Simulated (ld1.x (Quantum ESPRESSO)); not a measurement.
# Bismuth: generating and testing a TM potential

Task: generate the file, and judge it by its errors in other configurations, its logarithmic derivatives, its ghosts and its cutoff.

Program: ld1.x (Quantum ESPRESSO) 7.5. Reference atom: LDA (PW92), scalar-relativistic, spherical and spin-unpolarised. All values are calculated.

**1. The atom and the settings**

The settings as typed:

```json
{
  "element": "bismuth (Bi, Z = 83)",
  "type": "norm-conserving Troullier–Martins (Kleinman–Bylander form)",
  "frozen core": "[Xe] 4f14 5d10",
  "valence charge": "5",
  "reference configuration": "6s2 6p3",
  "partial waves": "6s (bound): rc 1.40 bohr; 6p (bound): rc 2.25 bohr; 6d channel at 0.35 Ry: rc 2.15 bohr",
  "local potential": "the d channel",
  "core correction": "not asked for"
}
```

The outer shells as boxes (Hund's rule for the drawing; the calculation is spin-unpolarised):

```
[Xe] core
4f [↑↓][↑↓][↑↓][↑↓][↑↓][↑↓][↑↓]
5d [↑↓][↑↓][↑↓][↑↓][↑↓]
6s [↑↓]
6p [↑ ][↑ ][↑ ]
```

The nodes and maxima of the atom's own shells, from an earlier all-electron run, set the scale for the radii.

All-electron outer shells of the reference configuration (LDA (PW92), scalar-relativistic, ld1.x):

```csv
shell,level (eV),outermost node (bohr),outermost maximum (bohr)
5p,-95.96,0.48,0.86
5d,-27.19,0.51,1.03
6s,-14.76,0.98,1.86
6p,-4.77,1.14,2.44
```

**2. The generation run**

Input file Bi.in:

```
 &input
   title='Bi', zed=83., rel=1, dft='PW', iswitch=3,
   config='[Xe] 4f14 5d10 6s2 6p3 6d-2',
   nld=3, rlderiv=2.45, eminld=-3.0, emaxld=5.0, deld=0.02
 /
 &inputp
   pseudotype=2, tm=.true., lloc=2,
   nlcc=.false.,
   file_pseudopw='Bi.UPF', file_wfcaegen='ae.wfc', file_wfcncgen='nc.wfc', file_beta='beta', file_chi='chi'
 /
3
6S  1  0   2.00   0.00  1.40  1.40  0.0
6P  2  1   3.00   0.00  2.25  2.25  0.0
6D  3  2  -2.00   0.35  2.15  2.15  0.0
 &test
   configts(1)='6s2 6p3'
 /
```

Launch:

```
$ ld1.x < Bi.in > Bi.out
```

What the program wrote to Bi.out (without the banner and most projector matrices):

```text
     Program LD1 v.7.5
     --------------------------- All-electron run ----------------------------

     Bi
     scalar relativistic calculation

     atomic number is 83.00
     dft =PW   lsd =0 sic =0 latt =0  beta=0.20 tr2=1.0E-14
     Exchange-correlation= PW
                           (   1   4   0   0   0   0   0)
     mesh =1283 r(mesh) = 100.09897 a.u. xmin = -7.00 dx = 0.01250
     1 Ry =  13.60569312 eV, c = 137.03599908

     n l     nl                  e(Ry)          e(Ha)          e(eV)
     1 0     1S 1( 2.00)     -6660.3034     -3330.1517    -90618.0436
     2 0     2S 1( 2.00)     -1196.7629      -598.3814    -16282.7882
     2 1     2P 1( 6.00)     -1023.9119      -511.9559    -13931.0308
     3 0     3S 1( 2.00)      -288.8577      -144.4288     -3930.1086
     3 1     3P 1( 6.00)      -239.4942      -119.7471     -3258.4842
     4 0     4S 1( 2.00)       -66.2431       -33.1215      -901.2833
     4 1     4P 1( 6.00)       -50.0690       -25.0345      -681.2237
     3 2     3D 1(10.00)      -189.8965       -94.9483     -2583.6737
     5 0     5S 1( 2.00)       -11.6149        -5.8074      -158.0282
     5 1     5P 1( 6.00)        -7.0529        -3.5265       -95.9602
     4 2     4D 1(10.00)       -31.5967       -15.7984      -429.8955
     4 3     4F 1(14.00)       -11.2413        -5.6207      -152.9463
     5 2     5D 1(10.00)        -1.9983        -0.9992       -27.1885
     6 0     6S 1( 2.00)        -1.0847        -0.5424       -14.7583
     6 1     6P 1( 3.00)        -0.3505        -0.1752        -4.7686

     final scf error:  6.4E-15 reached in  34 iterations

     Etot =  -43038.617662 Ry,  -21519.308831 Ha, -585570.224342 eV

     Ekin =   48824.710456 Ry,   24412.355228 Ha,  664294.027279 eV
     Encl = -107620.549599 Ry,  -53810.274799 Ha,-1464252.171565 eV
     Eh   =   16523.503185 Ry,    8261.751592 Ha,  224813.713649 eV
     Exc  =    -766.281704 Ry,    -383.140852 Ha,  -10425.793704 eV

     normalization and overlap integrals

     s(1S/1S) =  1.000000  <r> =   0.0158  <r2> =    0.0003  r(max) =   0.0096
     s(2S/2S) =  1.000000  <r> =   0.0665  <r2> =    0.0052  r(max) =   0.0561
     s(2P/2P) =  1.000000  <r> =   0.0606  <r2> =    0.0045  r(max) =   0.0471
     s(3S/3S) =  1.000000  <r> =   0.1717  <r2> =    0.0337  r(max) =   0.1582
     s(3P/3P) =  1.000000  <r> =   0.1738  <r2> =    0.0350  r(max) =   0.1582
     s(4S/4S) =  1.000000  <r> =   0.3773  <r2> =    0.1606  r(max) =   0.3565
     s(4P/4P) =  1.000000  <r> =   0.4029  <r2> =    0.1844  r(max) =   0.3748
     s(3D/3D) =  1.000000  <r> =   0.1575  <r2> =    0.0290  r(max) =   0.1295
     s(5S/5S) =  1.000000  <r> =   0.8299  <r2> =    0.7716  r(max) =   0.7739
     s(5P/5P) =  1.000000  <r> =   0.9475  <r2> =    1.0123  r(max) =   0.8553
     s(4D/4D) =  1.000000  <r> =   0.4227  <r2> =    0.2062  r(max) =   0.3795
     s(4F/4F) =  1.000000  <r> =   0.4411  <r2> =    0.2322  r(max) =   0.3434
     s(5D/5D) =  1.000000  <r> =   1.2359  <r2> =    1.7705  r(max) =   1.0316
     s(6S/6S) =  1.000000  <r> =   2.1659  <r2> =    5.3143  r(max) =   1.8564
     s(6P/6P) =  1.000000  <r> =   3.0421  <r2> =   10.7283  r(max) =   2.4441

     ------------------------ End of All-electron run ------------------------

     --------------------- Generating NC pseudopotential ---------------------

      Generating local pot.: lloc=2, matching radius rcloc =   2.1500

      Wfc   6S  rcut= 1.393  Using Troullier-Martins method

      Wfc   6P  rcut= 2.239  Using Troullier-Martins method

     ------------------- End of pseudopotential generation -------------------

     [... the all-electron block is printed once more ...]


     Computing logarithmic derivative in   2.45943
     Computing logarithmic derivative in   2.45943
     Computing the partial wave expansion
     R is outside the sphere for l=    0 j= 0.00
     R is outside the sphere for l=    1 j= 0.00
       no projector for channel:   2

     ---------------------- Testing the pseudopotential ----------------------

     Bi
     scalar relativistic calculation

     atomic number is 83.00   valence charge is  5.00
     dft =PW   lsd =0 sic =0 latt =0  beta=0.20 tr2=1.0E-14
     mesh =1283 r(mesh) = 100.09897 xmin = -7.00 dx = 0.01250

     n l     nl             e AE (Ry)        e PS (Ry)    De AE-PS (Ry)
     1 0     6S   1( 2.00)       -1.08471       -1.08469       -0.00002
     2 1     6P   1( 3.00)       -0.35049       -0.35049        0.00000

     eps = 5.8E-15  iter =  4

     Etot =  -43038.617662 Ry,  -21519.308831 Ha, -585570.224342 eV
     Etotps =   -10.906125 Ry,      -5.453062 Ha,    -148.385389 eV

     Ekin =       4.120814 Ry,       2.060407 Ha,      56.066527 eV
     Encl =     -13.168169 Ry,      -6.584084 Ha,    -179.162064 eV
     Ehrt =       8.418380 Ry,       4.209190 Ha,     114.537897 eV
     Ecxc =      -2.418008 Ry,      -1.209004 Ha,     -32.898675 eV
     Epseu=      -7.859142 Ry,      -3.929571 Ha,    -106.929074 eV

     ---------------------- End of pseudopotential test ----------------------
```

It took 2 s on 1 thread of Neoverse-V1, shared host. (Generation and the later configuration tests together.)

Partial waves on a coarse radial grid (AE all-electron, PS pseudo):

```
r (bohr)    6p AE   6p PS    6s AE   6s PS
   0.113  -0.1220  0.0018  -0.1748  0.1509
   0.225   0.0761  0.0073   0.1386  0.2600
   0.338   0.1764  0.0166   0.2276  0.3041
   0.450   0.0236  0.0298  -0.0651  0.2873
   0.563  -0.1634  0.0475  -0.3254  0.2399
   0.675  -0.2706  0.0696  -0.4023  0.1951
   0.788  -0.2853  0.0969  -0.3209  0.1708
   0.900  -0.2302  0.1293  -0.1503  0.1749
   1.013  -0.1331  0.1676   0.0536  0.2151
   1.125  -0.0190  0.2109   0.2495  0.2999
   1.238   0.0985  0.2596   0.4208  0.4265
   1.350   0.2080  0.3118   0.5567  0.5567
   1.463   0.3065  0.3668   0.6589  0.6589
   1.575   0.3901  0.4213   0.7282  0.7282
   1.688   0.4601  0.4737   0.7704  0.7704
   1.800   0.5158  0.5206   0.7896  0.7896
   1.913   0.5595  0.5607   0.7910  0.7910
   2.025   0.5917  0.5919   0.7785  0.7785
   2.138   0.6144  0.6144   0.7554  0.7554
   2.250   0.6287  0.6287   0.7251  0.7251
   2.363   0.6360  0.6360   0.6895  0.6895
   2.475   0.6373  0.6373   0.6511  0.6511
   2.588   0.6337  0.6337   0.6106  0.6106
   2.700   0.6261  0.6261   0.5700  0.5700
   2.813   0.6152  0.6152   0.5293  0.5293
   2.925   0.6018  0.6018   0.4900  0.4900
```

(Continued in part 2 of 2.)
